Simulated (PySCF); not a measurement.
# CH₉N₂PSi: runs on many settings, part 2 of 2

PySCF 2.14.0. Atoms count from 0. Earlier steps stand in the parts before.

## (5) Shielding tensors: PBE0/STO-3G

Job settings and geometry (Å):

```
{"job": {"kind": "nmr", "xc": "PBE0", "basis": "STO-3G", "pop": false, "scf": {"guess": "huckel"}}, "charge": 0, "multiplicity": 1}
C     -1.225142    -1.088502    -0.730111
Si    -0.011179     0.165231     0.036936
N     -0.534768     1.798416     0.241470
N      0.243897    -0.369201     1.664842
P      1.767709     0.365169    -1.360800
H     -2.125534    -1.166020    -0.130192
H     -0.787373    -2.079076    -0.802320
H     -1.511767    -0.784281    -1.731938
H     -1.354122     1.966682     0.801877
H     -0.531848     2.403167    -0.563571
H      0.800381     0.211952     2.271083
H      0.452912    -1.340497     1.829165
H      2.201322    -0.934164    -1.166138
H      2.614834     0.850651    -0.382469
```

Method: GIAO PBE0/STO-3G NMR shielding, non-relativistic, gas phase.

The program printed:

```text
final grid: 105392 points
cycle   1  E = -773.0553451291  dE = -2.577e+00  |g| = 1.833e+00  |ddm| = 7.946e+00
cycle   2  E = -771.8626718982  dE =  1.193e+00  |g| = 2.202e+00  |ddm| = 6.428e+00
cycle   3  E = -774.3194049854  dE = -2.457e+00  |g| = 2.796e-01  |ddm| = 4.743e+00
cycle   4  E = -774.3505499890  dE = -3.115e-02  |g| = 1.514e-01  |ddm| = 9.606e-01
cycle   5  E = -774.3597333805  dE = -9.183e-03  |g| = 2.701e-02  |ddm| = 3.017e-01
cycle   6  E = -774.3599573617  dE = -2.240e-04  |g| = 7.841e-03  |ddm| = 5.090e-02
cycle   7  E = -774.3599784444  dE = -2.108e-05  |g| = 9.708e-04  |ddm| = 1.351e-02
cycle   8  E = -774.3599788026  dE = -3.582e-07  |g| = 2.972e-04  |ddm| = 2.055e-03
cycle   9  E = -774.3599788344  dE = -3.183e-08  |g| = 4.425e-05  |ddm| = 5.611e-04
cycle  10  E = -774.3599788352  dE = -7.788e-10  |g| = 1.082e-05  |ddm| = 1.015e-04
converged SCF energy = -774.3599788352

GIAO shielding tensors (ppm)
atom      isotropic    diamagn.    paramagn.     s11        s22        s33       span
  0 C      235.240     247.028     -11.787    231.567    236.155    238.000      6.433
  1 Si     495.396     869.229    -373.833    450.783    478.636    556.769    105.986
  2 N      330.455     312.625      17.830    290.940    307.538    392.888    101.948
  3 N      325.777     313.434      12.343    292.987    300.681    383.664     90.678
  4 P      753.808     956.463    -202.655    716.449    748.440    796.535     80.086
  5 H       32.815      31.075       1.740     26.960     29.616     41.869     14.909
  6 H       33.019      31.792       1.227     27.690     30.341     41.026     13.337
  7 H       33.036      31.103       1.933     27.426     30.095     41.588     14.162
  8 H       34.195      31.497       2.698     24.101     30.654     47.831     23.730
  9 H       34.470      31.601       2.869     24.335     31.993     47.081     22.746
 10 H       34.117      32.043       2.074     24.429     30.954     46.968     22.538
 11 H       34.409      32.567       1.842     24.704     31.635     46.888     22.185
 12 H       33.663      33.755      -0.092     27.957     31.236     41.796     13.840
 13 H       33.480      33.231       0.249     27.804     30.808     41.829     14.025
```

It took 2.5 s on 1 thread of Intel Xeon 6975P-C, shared host; peak memory 0.35 GiB.

This run: δ C0 0.9, Si1 13.3, N2 -31.7, P4 -16.9, H5 0.06, H12 -0.55 ppm (means over like atoms).

## (6) Shielding tensors: KT3/MINI

Same as in step 5 but for these lines:

```diff
@@ -1,2 +1,2 @@
-{"job": {"kind": "nmr", "xc": "PBE0", "basis": "STO-3G", "pop": false, "scf": {"guess": "huckel"}}, "charge": 0, "multiplicity": 1}
+{"job": {"kind": "nmr", "xc": "KT3", "basis": "MINI", "pop": true}, "charge": 0, "multiplicity": 1}
 C     -1.225142    -1.088502    -0.730111
```

Method: GIAO KT3/MINI NMR shielding, non-relativistic, gas phase.

The program printed:

```text
coarse grid: 12040 points
cycle   1  E = -786.2598195507  dE =  2.957e-01  |g| = 6.860e-01  |ddm| = 4.982e+00
cycle   2  E = -785.8890718675  dE =  3.707e-01  |g| = 1.280e+00  |ddm| = 3.812e+00
cycle   3  E = -786.4083502482  dE = -5.193e-01  |g| = 2.020e-01  |ddm| = 2.980e+00
cycle   4  E = -786.4242703198  dE = -1.592e-02  |g| = 5.464e-02  |ddm| = 5.757e-01
cycle   5  E = -786.4250646791  dE = -7.944e-04  |g| = 2.294e-02  |ddm| = 1.243e-01
cycle   6  E = -786.4252463107  dE = -1.816e-04  |g| = 4.829e-03  |ddm| = 5.109e-02
cycle   7  E = -786.4252559461  dE = -9.635e-06  |g| = 1.066e-03  |ddm| = 1.406e-02
final grid: 105392 points
cycle   8  E = -786.3999619028  dE = -1.997e-05  |g| = 7.318e-03  |ddm| = 3.597e-02
cycle   9  E = -786.3999433004  dE =  1.860e-05  |g| = 1.000e-02  |ddm| = 3.954e-02
cycle  10  E = -786.3999819608  dE = -3.866e-05  |g| = 1.381e-03  |ddm| = 2.534e-02
cycle  11  E = -786.3999826577  dE = -6.970e-07  |g| = 2.092e-04  |ddm| = 3.131e-03
cycle  12  E = -786.3999826753  dE = -1.762e-08  |g| = 3.954e-05  |ddm| = 5.426e-04
cycle  13  E = -786.3999826760  dE = -6.471e-10  |g| = 1.235e-05  |ddm| = 1.231e-04
converged SCF energy = -786.3999826760

GIAO shielding tensors (ppm)
atom      isotropic    diamagn.    paramagn.     s11        s22        s33       span
  0 C      213.696     242.208     -28.511    207.343    213.571    220.175     12.832
  1 Si     598.553     868.872    -270.319    554.145    564.222    677.292    123.147
  2 N      322.225     307.456      14.770    240.680    292.742    433.254    192.574
  3 N      302.639     307.791      -5.153    238.716    276.157    393.043    154.326
  4 P      828.152     964.138    -135.986    784.517    817.478    882.461     97.944
  5 H       30.510      27.303       3.207     24.539     27.676     39.314     14.774
  6 H       30.624      27.304       3.320     25.470     28.538     37.864     12.394
  7 H       30.784      27.303       3.481     25.258     28.432     38.660     13.402
  8 H       31.449      27.094       4.356     21.545     27.168     45.634     24.089
  9 H       31.676      27.277       4.399     21.628     29.232     44.167     22.538
 10 H       31.042      27.399       3.643     22.070     27.427     43.630     21.561
 11 H       31.265      27.129       4.136     22.096     28.747     42.952     20.856
 12 H       31.118      28.756       2.362     24.866     28.977     39.510     14.644
 13 H       30.918      28.951       1.967     24.462     28.351     39.940     15.478
```

Run time: 4 s. Hardware: 1 thread of Intel Xeon 6975P-C, shared host; peak memory 0.35 GiB.

In short: δ C0 4.8, Si1 7.2, N2 -23.0, P4 -28.5, H5 -0.06, H12 -0.44 ppm (means over like atoms).

## (7) Side by side: NMR shifts

Shifts (ppm), means over like atoms, with basis size and wall time:

```
          run   C0    H12     H8     H5   Si1     N2      P4  functions   time
PBE0/pcSseg-1  5.2   0.92   0.45   0.12   2.0   32.3  -267.5        144   13 s
  PBE0/STO-3G  0.9  -0.55  -1.28   0.06  13.3  -31.7   -16.9         42  2.5 s
     KT3/MINI  4.8  -0.44  -0.78  -0.06   7.2  -23.0   -28.5         42    4 s
```

## (8) Results

The summary covers parts 1 to 2.

```
                                                               quantity                                            value
                                 ¹³C shifts against TMS (PBE0/pcSseg-1)                                          5.2 ppm
 ¹H shifts against TMS (PBE0/pcSseg-1, means over atoms taken as alike)                             0.92, 0.45, 0.12 ppm
                                ²⁹Si shifts against TMS (PBE0/pcSseg-1)                                          2.0 ppm
¹⁵N shifts against NH3 (PBE0/pcSseg-1, means over atoms taken as alike)                                         32.3 ppm
                               ³¹P shifts against H3PO4 (PBE0/pcSseg-1)                                       -267.5 ppm
                                        lowest singlet (PBE0/def2-SVPD)                      5.79 eV (214 nm), f = 0.025
                               brightest single state of those computed                      state 5, 7.07 eV, f = 0.219
                                                         lowest triplet                                          5.44 eV
                        largest coupling of the table (revPBE/def2-SVP)   ¹J(C,H) C0–H5, 157.3 Hz (mean over like pairs)
                                               range of the shift of P4                              -267.5 to -16.9 ppm
                                          property runs in this session  5, of which 0 failed and 2 gave unsound results
```

**Reading.** Single values in the summary come from the first sound run of each kind (PBE0/pcSseg-1; PBE0/def2-SVPD; revPBE/def2-SVP), which need not be the best level. At PBE0/pcSseg-1: The widest tensor belongs to P4: span 103 ppm, with a paramagnetic part of -383 ppm. The lowest singlet, at 5.79 eV, is HOMO→LUMO 0.97 and is weak; of the 6 states computed, the strongest absorption comes from state 5 at 7.07 eV. The lowest triplet lies 0.35 eV below the lowest singlet (triplets in Tamm-Dancoff, singlets in full TDDFT). At PBE0/def2-SVPD, states above −ε(HOMO) (6.62 eV) lie where TDDFT describes them poorly and they hang on the basis; the brightest is among them. Of the pairs tabulated at revPBE/def2-SVP, C0–H5 (mean over like pairs) couples most strongly (157.3 Hz; Fermi contact 155.3 Hz). In ppm, P4 moves most: its shift spreads over 250.6 ppm, from -267.5 (PBE0/pcSseg-1) to -16.9 (PBE0/STO-3G). A minimal basis is unusable for shieldings, so that end is no result. Couplings from bases without tight functions are rough.
